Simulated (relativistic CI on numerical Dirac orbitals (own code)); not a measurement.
# Pt XX (Pt¹⁹⁺): levels and lines

Aim: the low levels of Pt¹⁹⁺, their labels and the strongest lines; runs with one setting changed show what the result hangs on.

Method: Dirac-Coulomb-Breit CI, KLI orbitals optimised for each configuration, model QED (radiative potential, 1s self-energy scaled to tabulated hydrogen-like ionisation energies). Code: relativistic CI on numerical Dirac orbitals (own code) version 2.

### Step 1. What is computed

| Quantity | Value |
| --- | --- |
| ion | Pt¹⁹⁺ (Pt XX) |
| nuclear charge | 78 |
| electrons | 59 |
| isotope | A = 195 |
| first configuration typed | [Kr] 4d10 4f12 5s |

The outer shells:

first configuration typed
```
[Kr] core
4d [↑↓][↑↓][↑↓][↑↓][↑↓]
4f [↑↓][↑↓][↑↓][↑↓][↑↓][↑ ][↑ ]
5s [↑ ]
```

### Step 2. Base run

Settings, as recorded:

```ini
atom Pt  Z=78  charge=19  electrons=59
nucleus A=195  rms_radius_fm=5.4270
hamiltonian dirac-coulomb  breit=on  qed=on  c_scale=1
orbitals kli  potential=per-configuration
slater_scale 1
correlation none
mixing on
configurations
  [Kr] 4d10 4f12 5s
  [Kr] 4d10 4f13
  [Kr] 4d10 4f11 5s2
  [Kr] 4d10 4f12 5p
  [Kr] 4d10 4f10 5s2 5p
  [Kr] 4d10 4f11 5s 5p
  [Kr] 4d10 4f12 5d
  [Kr] 4d10 4f11 5p2
  [Kr] 4d10 4f12 5f
  [Kr] 4d9 4f13 5s
  [Kr] 4d10 4f12 5g
  [Kr] 4d10 4f10 5s2 6s
  [Kr] 4d9 4f14
  [Kr] 4d10 4f12 6s
  [Kr] 4d8 4f14 5s
  [Kr] 4d10 4f11 5p 6s
end
```

From the run's result record (rounded, not every field):

```text
{
  "status": "converged",
  "levels [i, E_cm, J2, conf, term, w_term, jj, w_jj, g, tau_s]": [
    [0, 0, 7, "4d10 4f13", "2F*", 0.9988, "4f7/2^7", 0.9988, 1.14, "-"],
    [1, 28086.931, 5, "4d10 4f13", "2F*", 0.9988, "4f5/2^5 4f7/2^8", 0.9988, 0.8539, 0.002937],
    [2, 124609.08, 13, "4d10 4f12 5s", "4H", 0.9849, "4f7/2^6 5s", 0.93, 1.226, "-"],
    [3, 133637.61, 11, "4d10 4f12 5s", "4H", 0.5763, "4f7/2^6 5s", 0.8477, 1.11, 0.06416],
    [4, 136348.64, 9, "4d10 4f12 5s", "4F", 0.6828, "4f7/2^6 5s", 0.985, 1.254, 0.008181],
    [5, 141932.88, 7, "4d10 4f12 5s", "2G", 0.3971, "4f7/2^6 5s", 0.9388, 1.015, 0.00186],
    [6, 154328.42, 9, "4d10 4f12 5s", "4H", 0.833, "4f5/2^5 4f7/2^7 5s", 0.9602, 0.9809, 0.001195],
    [7, 157284.73, 11, "4d10 4f12 5s", "2H", 0.576, "4f5/2^5 4f7/2^7 5s", 0.9071, 1.105, 0.001882],
    [8, 161467.17, 3, "4d10 4f12 5s", "4F", 0.6425, "4f7/2^6 5s", 0.6406, 0.5634, 0.0003719],
    [9, 161692.37, 5, "4d10 4f12 5s", "4F", 0.7154, "4f7/2^6 5s", 0.4802, 1.092, 0.000175],
    [10, 161973.47, 7, "4d10 4f12 5s", "4F", 0.5364, "4f5/2^5 4f7/2^7 5s", 0.9373, 1.003, 0.001137],
    [11, 166942.31, 9, "4d10 4f12 5s", "2G", 0.4014, "4f5/2^5 4f7/2^7 5s", 0.988, 1.086, 6.803e-05],
    [12, 170896.07, 7, "4d10 4f12 5s", "2F", 0.5888, "4f5/2^5 4f7/2^7 5s", 0.8412, 1.061, 3.81e-05],
    [13, 172871.53, 5, "4d10 4f12 5s", "2F", 0.5303, "4f5/2^5 4f7/2^7 5s", 0.6329, 1.022, 0.0001764],
    [14, 188429.13, 7, "4d10 4f12 5s", "2G", 0.4703, "4f5/2^4 4f7/2^8 5s", 0.8317, 0.8459, 4.81e-05],
    [15, 192895.82, 9, "4d10 4f12 5s", "2H", 0.5196, "4f5/2^4 4f7/2^8 5s", 0.9584, 0.9917, 7.018e-05],
    [16, 194396.46, 5, "4d10 4f12 5s", "4P", 0.5294, "4f5/2^5 4f7/2^7 5s", 0.697, 1.279, 5.177e-05],
    [17, 195929, 3, "4d10 4f12 5s", "2D", 0.2845, "4f5/2^5 4f7/2^7 5s", 0.3833, 1.003, 0.00058],
    [18, 203969.33, 1, "4d10 4f12 5s", "4P", 0.8739, "4f7/2^6 5s", 0.6354, 2.553, 0.04048],
    [19, 208108.37, 13, "4d10 4f12 5s", "2I", 0.9845, "4f5/2^5 4f7/2^7 5s", 0.9297, 1.077, 0.003178],
    [20, 208488.3, 11, "4d10 4f12 5s", "2I", 0.9789, "4f5/2^5 4f7/2^7 5s", 0.9397, 0.9235, 0.003577],
    [21, 211105.02, 3, "4d10 4f12 5s", "4P", 0.7666, "4f5/2^5 4f7/2^7 5s", 0.8686, 1.558, 0.001473],
    [22, 221447.86, 5, "4d10 4f12 5s", "2D", 0.504, "4f5/2^4 4f7/2^8 5s", 0.7934, 1.283, 3.818e-05],
    [23, 222778.32, 1, "4d10 4f12 5s", "2P", 0.9166, "4f5/2^5 4f7/2^7 5s", 0.8249, 0.8058, 0.003353],
    [24, 228172.31, 3, "4d10 4f12 5s", "2P", 0.6528, "4f5/2^4 4f7/2^8 5s", 0.4961, 1.131, 0.0009897],
    "... 175 more rows left out ..."
  ],
  "lines, the strongest and those to the lowest levels [upper, lower, type, S_au, A_per_s, branching]": [
    [1, 0, "M1", 3.418, 340.5, 1],
    [7, 2, "M1", 6.565, 514.8, 0.969],
    [19, 2, "M1", 0.2294, 257.3, 0.8177],
    [108, 2, "E1", 3.961, 7.384e+10, 0.9999],
    [113, 3, "E1", 1.855, 5.464e+10, 0.8107],
    [115, 3, "E1", 1.37, 3.392e+10, 0.4778],
    [115, 4, "E1", 1.087, 2.648e+10, 0.373],
    [124, 2, "E1", 2.097, 4.914e+10, 0.6449],
    [124, 3, "E1", 1.084, 2.415e+10, 0.3169],
    [125, 4, "E1", 1.249, 3.849e+10, 0.5309],
    [125, 5, "E1", 0.9538, 2.848e+10, 0.3928],
    [126, 5, "E1", 0.93, 3.478e+10, 0.5059],
    [129, 5, "E1", 1.114, 5.663e+10, 0.8156],
    [135, 3, "E1", 0.6756, 1.838e+10, 0.2401],
    [135, 4, "E1", 1.712, 4.588e+10, 0.5992],
    [137, 6, "E1", 0.8741, 3.202e+10, 0.4703],
    [142, 7, "E1", 3.143, 6.585e+10, 0.8975],
    [150, 6, "E1", 1.125, 3.464e+10, 0.4845],
    [165, 6, "E1", 1.23, 3.288e+10, 0.4319],
    [165, 7, "E1", 1.107, 2.913e+10, 0.3827],
    [170, 7, "E1", 0.6592, 1.755e+10, 0.2348],
    [170, 11, "E1", 1.876, 4.733e+10, 0.6333],
    [173, 12, "E1", 0.9977, 3.747e+10, 0.5153],
    [175, 13, "E1", 0.7273, 3.608e+10, 0.5049],
    [177, 10, "E1", 0.8972, 2.842e+10, 0.3807],
    [177, 11, "E1", 1.312, 4.043e+10, 0.5416],
    [188, 13, "E1", 0.6293, 2.45e+10, 0.3188],
    [189, 12, "E1", 1.435, 4.522e+10, 0.586]
  ],
  "n_levels_all": 2980,
  "total_energy [Ha]": -18264.030913,
  "configurations [conf, odd, states, E_av_cm, breit_Ha, qed_Ha, corr_Ha]": [
    ["4d10 4f12 5s", 0, 182, 175246, 20.61, 14.14, "-"],
    ["4d10 4f13", 1, 14, 13212.3, 20.6, 14.13, "-"],
    ["4d10 4f11 5s2", 1, 364, 401800, 20.63, 14.16, "-"],
    ["4d10 4f12 5p", 1, 546, 644200, 20.61, 14.13, "-"],
    ["4d10 4f10 5s2 5p", 1, 6006, 1.12256e+06, 20.65, 14.16, "-"],
    ["4d10 4f11 5s 5p", 0, 4368, 849836, 20.63, 14.14, "-"],
    ["4d10 4f12 5d", 0, 910, 1.26596e+06, 20.6, 14.13, "-"],
    ["4d10 4f11 5p2", 1, 5460, 1.34095e+06, 20.63, 14.13, "-"],
    ["4d10 4f12 5f", 1, 1274, 1.91366e+06, 20.6, 14.13, "-"],
    ["4d9 4f13 5s", 1, 280, 2.22782e+06, 20.59, 14.14, "-"],
    ["4d10 4f12 5g", 0, 1638, 2.40555e+06, 20.6, 14.13, "-"],
    ["4d10 4f10 5s2 6s", 0, 2002, 2.4204e+06, 20.64, 14.16, "-"],
    ["4d9 4f14", 0, 10, 2.07225e+06, 20.58, 14.13, "-"],
    ["4d10 4f12 6s", 0, 182, 1.87322e+06, 20.6, 14.13, "-"],
    "... 2 more rows left out ..."
  ],
  "radial 4d10 4f12 5s [Ha, bohr]": {"<r^-3>(4f)": 31.036, "<r^1>(4f)": 0.46921, "<r^2>(4f)": 0.25849, "<r^4>(4f)": 0.11893, "<r^6>(4f)": 0.086985, "F2(4f,4f)": 0.98657, "F4(4f,4f)": 0.63429, "F6(4f,4f)": 0.46098, "zeta(4f)": 0.037422, "<r^1>(5s)": 0.83273, "<r^2>(5s)": 0.77165, "<r^4>(5s)": 0.81257, "G3(4f,5s)": 0.16701},
  "radial 4d10 4f13 [Ha, bohr]": {"<r^-3>(4f)": 30.36, "<r^1>(4f)": 0.47427, "<r^2>(4f)": 0.26433, "<r^4>(4f)": 0.12451, "<r^6>(4f)": 0.092954, "zeta(4f)": 0.036404}
}
```

It took 2.5 s on 1 thread, shared host.

Lowest levels:

```
                                  level  energy (cm⁻¹)  LS purity (%)  jj purity (%)  radiative lifetime (s)
                            4f13 2F°7/2            0.0            100            100                       -
                            4f13 2F°5/2          28087            100            100                  0.0029
                         4f12 5s 4H13/2         124609             98             93                       -
            4f12 5s [4f7/2^6 5s] J=11/2         133638             58             85                   0.064
             4f12 5s [4f7/2^6 5s] J=9/2         136349             68             99                  0.0082
             4f12 5s [4f7/2^6 5s] J=7/2         141933             40             94                  0.0019
                          4f12 5s 4H9/2         154328             83             96                  0.0012
    4f12 5s [4f5/2^5 4f7/2^7 5s] J=11/2         157285             58             91                  0.0019
                          4f12 5s 4F3/2         161467             64             64                 0.00037
                          4f12 5s 4F5/2         161692             72             48                 0.00017
     4f12 5s [4f5/2^5 4f7/2^7 5s] J=7/2         161973             54             94                  0.0011
4f12 5s [4f5/2^5 4f7/2^7 5s] J=9/2 (ii)         166942             40             99                 6.8e-05
4f12 5s [4f5/2^5 4f7/2^7 5s] J=7/2 (ii)         170896             59             84                 3.8e-05
                          4f12 5s 2F5/2         172872             53             63                 0.00018
```

Where the configurations lie:

```
configuration  levels among the lowest 60  parity  lowest (cm⁻¹)  highest (cm⁻¹)
         4f13                           2     odd            0.0           28087
      4f12 5s                          24    even         124609          292551
     4f11 5s2                          34     odd         303090          433166
```

Strongest E1 lines among the lowest 200 of 2980 levels, by gA:

```
                                       upper                                    lower  wavelength (nm)   A (1/s)
                             4f12 5p 4I°15/2                           4f12 5s 4H13/2            18.94  7.38e+10
     4f12 5p [4f5/2^5 4f7/2^7 5p3/2] J=13/2°      4f12 5s [4f5/2^5 4f7/2^7 5s] J=11/2            19.04  6.58e+10
             4f12 5p [4f7/2^6 5p3/2] J=13/2°                           4f12 5s 4H13/2            18.35  4.91e+10
4f12 5p [4f5/2^5 4f7/2^7 5p3/2] J=11/2° (ii)  4f12 5s [4f5/2^5 4f7/2^7 5s] J=9/2 (ii)            18.85  4.73e+10
        4f12 5p [4f7/2^6 5p3/2] J=11/2° (ii)               4f12 5s [4f7/2^6 5s] J=9/2            18.47  4.59e+10
              4f12 5p [4f7/2^6 5p3/2] J=9/2°              4f12 5s [4f7/2^6 5s] J=11/2            19.02  5.46e+10
4f12 5p [4f5/2^5 4f7/2^7 5p3/2] J=9/2° (iii)  4f12 5s [4f5/2^5 4f7/2^7 5s] J=7/2 (ii)            18.60  4.52e+10
             4f12 5p [4f7/2^6 5p3/2] J=11/2°              4f12 5s [4f7/2^6 5s] J=11/2            18.97  3.39e+10
 4f12 5p [4f5/2^5 4f7/2^7 5p3/2] J=9/2° (ii)  4f12 5s [4f5/2^5 4f7/2^7 5s] J=9/2 (ii)            18.74  4.04e+10
     4f12 5p [4f5/2^5 4f7/2^7 5p3/2] J=11/2°                            4f12 5s 4H9/2            18.48  3.29e+10
```

### Step 3. Slater integrals scaled by 0.9

The settings differ from step 2 so:

```diff
@@ -4,3 +4,3 @@
 orbitals kli  potential=per-configuration
-slater_scale 1
+slater_scale 0.9
 correlation none
```

From the record:

```text
{
  "status": "converged",
  "levels [i, E_cm, J2, conf, term, w_term, w_jj]": [
    [0, 0, 7, "4d10 4f13", "2F*", 0.9989, 0.9989],
    [1, 28034.532, 5, "4d10 4f13", "2F*", 0.9989, 0.9989],
    [2, 127208.93, 13, "4d10 4f12 5s", "4H", 0.9828, 0.9346],
    [3, 135537.05, 11, "4d10 4f12 5s", "4H", 0.541, 0.8703],
    [4, 137762.53, 9, "4d10 4f12 5s", "4F", 0.6765, 0.9879],
    [5, 142908.58, 7, "4d10 4f12 5s", "2G", 0.3984, 0.9509],
    [6, 156733.95, 9, "4d10 4f12 5s", "4H", 0.8254, 0.9661],
    [7, 159030.58, 11, "4d10 4f12 5s", "2H", 0.5414, 0.9252],
    [8, 161623.43, 3, "4d10 4f12 5s", "4F", 0.5936, 0.6883],
    [9, 162084.84, 5, "4d10 4f12 5s", "4F", 0.6147, 0.5905],
    [10, 163759.76, 7, "4d10 4f12 5s", "4F", 0.5495, 0.9503],
    [11, 168012.47, 9, "4d10 4f12 5s", "2G", 0.3973, 0.9901],
    "... 188 more rows left out ..."
  ],
  "n_levels_all": 2980,
  "total_energy [Ha]": -18264.030026,
  "configurations [conf, odd, states, E_av_cm, breit_Ha, qed_Ha, corr_Ha]": [
    ["4d10 4f12 5s", 0, 182, 175051, 20.61, 14.14, "-"],
    ["4d10 4f13", 1, 14, 13017.7, 20.6, 14.13, "-"],
    ["4d10 4f11 5s2", 1, 364, 401606, 20.63, 14.16, "-"],
    ["4d10 4f12 5p", 1, 546, 644005, 20.61, 14.13, "-"],
    ["4d10 4f10 5s2 5p", 1, 6006, 1.12236e+06, 20.65, 14.16, "-"],
    ["4d10 4f11 5s 5p", 0, 4368, 849642, 20.63, 14.14, "-"],
    ["4d10 4f12 5d", 0, 910, 1.26576e+06, 20.6, 14.13, "-"],
    ["4d10 4f11 5p2", 1, 5460, 1.34076e+06, 20.63, 14.13, "-"],
    ["4d10 4f12 5f", 1, 1274, 1.91347e+06, 20.6, 14.13, "-"],
    ["4d9 4f13 5s", 1, 280, 2.22763e+06, 20.59, 14.14, "-"],
    ["4d10 4f12 5g", 0, 1638, 2.40536e+06, 20.6, 14.13, "-"],
    ["4d10 4f10 5s2 6s", 0, 2002, 2.42021e+06, 20.64, 14.16, "-"],
    ["4d9 4f14", 0, 10, 2.07206e+06, 20.58, 14.13, "-"],
    ["4d10 4f12 6s", 0, 182, 1.87303e+06, 20.6, 14.13, "-"],
    "... 2 more rows left out ..."
  ]
}
```

Run time: 2.5 s. Hardware: 1 thread, shared host.

How the levels moved (cm⁻¹, from the main run's lowest level):

```
                                  level  main run    shift
                            4f13 2F°5/2     28087    -52.4
                         4f12 5s 4H13/2    124609  +2599.8
            4f12 5s [4f7/2^6 5s] J=11/2    133638  +1899.4
             4f12 5s [4f7/2^6 5s] J=9/2    136349  +1413.9
             4f12 5s [4f7/2^6 5s] J=7/2    141933   +975.7
                          4f12 5s 4H9/2    154328  +2405.5
    4f12 5s [4f5/2^5 4f7/2^7 5s] J=11/2    157285  +1745.9
                          4f12 5s 4F3/2    161467   +156.3
                          4f12 5s 4F5/2    161692   +392.5
     4f12 5s [4f5/2^5 4f7/2^7 5s] J=7/2    161973  +1786.3
4f12 5s [4f5/2^5 4f7/2^7 5s] J=9/2 (ii)    166942  +1070.2
4f12 5s [4f5/2^5 4f7/2^7 5s] J=7/2 (ii)    170896   +822.6
```

### Step 4. Non-relativistic limit (c × 1000)

The settings differ from step 3 so:

```diff
@@ -2,5 +2,5 @@
 nucleus A=195  rms_radius_fm=5.4270
-hamiltonian dirac-coulomb  breit=on  qed=on  c_scale=1
+hamiltonian dirac-coulomb  breit=off  qed=off  c_scale=1000
 orbitals kli  potential=per-configuration
-slater_scale 0.9
+slater_scale 1
 correlation none
```

From the record:

```text
{
  "status": "converged",
  "levels [i, E_cm, J2, conf, term, w_term, w_jj]": [
    [0, 0, 7, "4d10 4f13", "2F*", 0.9995, 0.9995],
    [1, 0.031187137, 5, "4d10 4f13", "2F*", 0.9995, 0.9995],
    [2, 484816.99, 13, "4d10 4f12 5s", "4H", 0.9993, 0.8565],
    [3, 484817.01, 11, "4d10 4f12 5s", "4H", 0.9993, 0.7614],
    [4, 484817.02, 9, "4d10 4f12 5s", "4H", 0.9993, 0.6866],
    [5, 484817.04, 7, "4d10 4f12 5s", "4H", 0.9993, 0.7478],
    [6, 496879.62, 9, "4d10 4f12 5s", "4F", 0.9988, 0.5979],
    [7, 496879.64, 7, "4d10 4f12 5s", "4F", 0.9988, 0.8425],
    [8, 496879.65, 5, "4d10 4f12 5s", "4F", 0.9988, 0.6998],
    [9, 496879.65, 3, "4d10 4f12 5s", "4F", 0.9988, 0.5504],
    [10, 497053.35, 11, "4d10 4f12 5s", "2H", 0.9995, 0.6187],
    [11, 497053.39, 9, "4d10 4f12 5s", "2H", 0.9995, 0.5303],
    "... 188 more rows left out ..."
  ],
  "n_levels_all": 2980,
  "total_energy [Ha]": -17197.845617,
  "configurations [conf, odd, states, E_av_cm, breit_Ha, qed_Ha, corr_Ha]": [
    ["4d10 4f12 5s", 0, 182, 512475, 0, 0, "-"],
    ["4d10 4f13", 1, 14, 741.355, 0, 0, "-"],
    ["4d10 4f11 5s2", 1, 364, 1.10212e+06, 0, 0, "-"],
    ["4d10 4f12 5p", 1, 546, 810180, 0, 0, "-"],
    ["4d10 4f10 5s2 5p", 1, 6006, 2.0251e+06, 0, 0, "-"],
    ["4d10 4f11 5s 5p", 0, 4368, 1.37729e+06, 0, 0, "-"],
    ["4d10 4f12 5d", 0, 910, 1.32974e+06, 0, 0, "-"],
    ["4d10 4f11 5p2", 1, 5460, 1.69366e+06, 0, 0, "-"],
    ["4d10 4f12 5f", 1, 1274, 1.95879e+06, 0, 0, "-"],
    ["4d9 4f13 5s", 1, 280, 2.49687e+06, 0, 0, "-"],
    ["4d10 4f12 5g", 0, 1638, 2.46166e+06, 0, 0, "-"],
    ["4d10 4f10 5s2 6s", 0, 2002, 3.34138e+06, 0, 0, "-"],
    ["4d9 4f14", 0, 10, 1.99301e+06, 0, 0, "-"],
    ["4d10 4f12 6s", 0, 182, 2.0513e+06, 0, 0, "-"],
    "... 2 more rows left out ..."
  ]
}
```

Wall time 2.6 s (1 thread, shared host).

Shifts of the excitation energies against the main run, counted from its lowest level (cm⁻¹): (levels that can't be paired are left out)

```
                              level  main run      shift
                        4f13 2F°5/2     28087   -28086.9
                     4f12 5s 4H13/2    124609  +360207.9
        4f12 5s [4f7/2^6 5s] J=11/2    133638  +351179.4
4f12 5s [4f5/2^5 4f7/2^7 5s] J=11/2    157285  +339768.6
                      4f12 5s 4F3/2    161467  +335412.5
                      4f12 5s 4F5/2    161692  +335187.3
 4f12 5s [4f5/2^5 4f7/2^7 5s] J=7/2    161973  +334906.2
```

### Step 5. The first 3 configurations alone

Settings, as recorded:

```ini
atom Pt  Z=78  charge=19  electrons=59
nucleus A=195  rms_radius_fm=5.4270
hamiltonian dirac-coulomb  breit=on  qed=on  c_scale=1
orbitals kli  potential=per-configuration
slater_scale 1
correlation none
mixing on
configurations
  [Kr] 4d10 4f12 5s
  [Kr] 4d10 4f13
  [Kr] 4d10 4f11 5s2
end
```

From the record:

```text
{
  "status": "converged",
  "levels [i, E_cm, J2, conf, term, w_term, w_jj]": [
    [0, 0, 7, "4f13", "2F*", 0.9992, 0.9992],
    [1, 28070.204, 5, "4f13", "2F*", 0.9992, 0.9992],
    [2, 124467.52, 13, "4f12 5s", "4H", 0.9856, 0.9302],
    [3, 133517.98, 11, "4f12 5s", "4H", 0.5773, 0.8474],
    [4, 137223.84, 9, "4f12 5s", "4F", 0.6786, 0.9854],
    [5, 142720.51, 7, "4f12 5s", "2G", 0.3985, 0.9368],
    [6, 154259.75, 9, "4f12 5s", "4H", 0.8321, 0.9592],
    [7, 157147.65, 11, "4f12 5s", "2H", 0.577, 0.9073],
    [8, 162542.89, 7, "4f12 5s", "4F", 0.5215, 0.9261],
    [9, 163014.59, 3, "4f12 5s", "4F", 0.664, 0.6211],
    [10, 163107.06, 5, "4f12 5s", "4F", 0.7556, 0.5064],
    [11, 167458.1, 9, "4f12 5s", "2G", 0.3889, 0.9879],
    [12, 171567.82, 7, "4f12 5s", "2F", 0.5789, 0.837],
    [13, 174343.52, 5, "4f12 5s", "2F", 0.5671, 0.6122],
    [14, 188951.53, 7, "4f12 5s", "2G", 0.4812, 0.8167],
    [15, 193124.03, 9, "4f12 5s", "2H", 0.5054, 0.9561],
    "... 51 more rows left out ..."
  ],
  "n_levels_all": 67,
  "total_energy [Ha]": -18264.027211,
  "configurations [conf, odd, states, E_av_cm, breit_Ha, qed_Ha, corr_Ha]": [
    ["4f12 5s", 0, 182, 174433, 20.61, 14.14, "-"],
    ["4f13", 1, 14, 12399.9, 20.6, 14.13, "-"],
    ["4f11 5s2", 1, 364, 400988, 20.63, 14.16, "-"]
  ]
}
```

Run time: 0.3 s. Hardware: 1 thread, shared host.

Shifts of the excitation energies against the main run, counted from its lowest level (cm⁻¹):

```
                                  level  main run    shift
                            4f13 2F°5/2     28087    -16.7
                         4f12 5s 4H13/2    124609   -141.6
            4f12 5s [4f7/2^6 5s] J=11/2    133638   -119.6
             4f12 5s [4f7/2^6 5s] J=9/2    136349   +875.2
             4f12 5s [4f7/2^6 5s] J=7/2    141933   +787.6
                          4f12 5s 4H9/2    154328    -68.7
    4f12 5s [4f5/2^5 4f7/2^7 5s] J=11/2    157285   -137.1
                          4f12 5s 4F3/2    161467  +1547.4
                          4f12 5s 4F5/2    161692  +1414.7
     4f12 5s [4f5/2^5 4f7/2^7 5s] J=7/2    161973   +569.4
4f12 5s [4f5/2^5 4f7/2^7 5s] J=9/2 (ii)    166942   +515.8
4f12 5s [4f5/2^5 4f7/2^7 5s] J=7/2 (ii)    170896   +671.8
```

### Step 6. What each setting moved

| run | time | mean size of shift, levels followed (cm⁻¹) | lowest level |
| --- | --- | --- | --- |
| main run | 2.5 s | 0 | 4f13 2F°7/2 |
| Slater integrals scaled by 0.9 | 2.5 s | 1277 | 4f13 2F°7/2 |
| non-relativistic limit (c × 1000) | 2.6 s | 297821 | 4f13 2F°7/2 |
| the first 3 configurations alone | 0.3 s | 572 | 4f13 2F°7/2 |

### Step 7. Outcome

| quantity | value |
| --- | --- |
| lowest level | 4f13 2F°7/2 |
| first excitation | 4f13 2F°5/2, 28087 cm⁻¹ |
| lowest level of the other parity | 4f12 5s 4H13/2, 124609 cm⁻¹ |
| levels in the model | 2980 |
| fastest E1 line (by rate) to the lowest level among the lowest 200 of 2980 levels | 14.51 nm, from 4f11 5s 5p [4f5/2^5 4f7/2^6 5s 5p1/2] J=9/2 (vii) |

What this shows: The lowest level is 4f13 2F°7/2, 100 % pure in LS and 100 % in jj coupling; over the low levels the means are 66 and 86 %, so jj coupling describes them better. Of the changes tried, the run «non-relativistic limit (c × 1000)» moves the low levels most, by 297821 cm⁻¹ on average. The computed lowest level is not of the first configuration typed, so it may not be the ion's true ground level. Low levels that differ in the count of f electrons can be misplaced by several ten thousand cm⁻¹. Lifetimes count radiative decay inside the model alone.
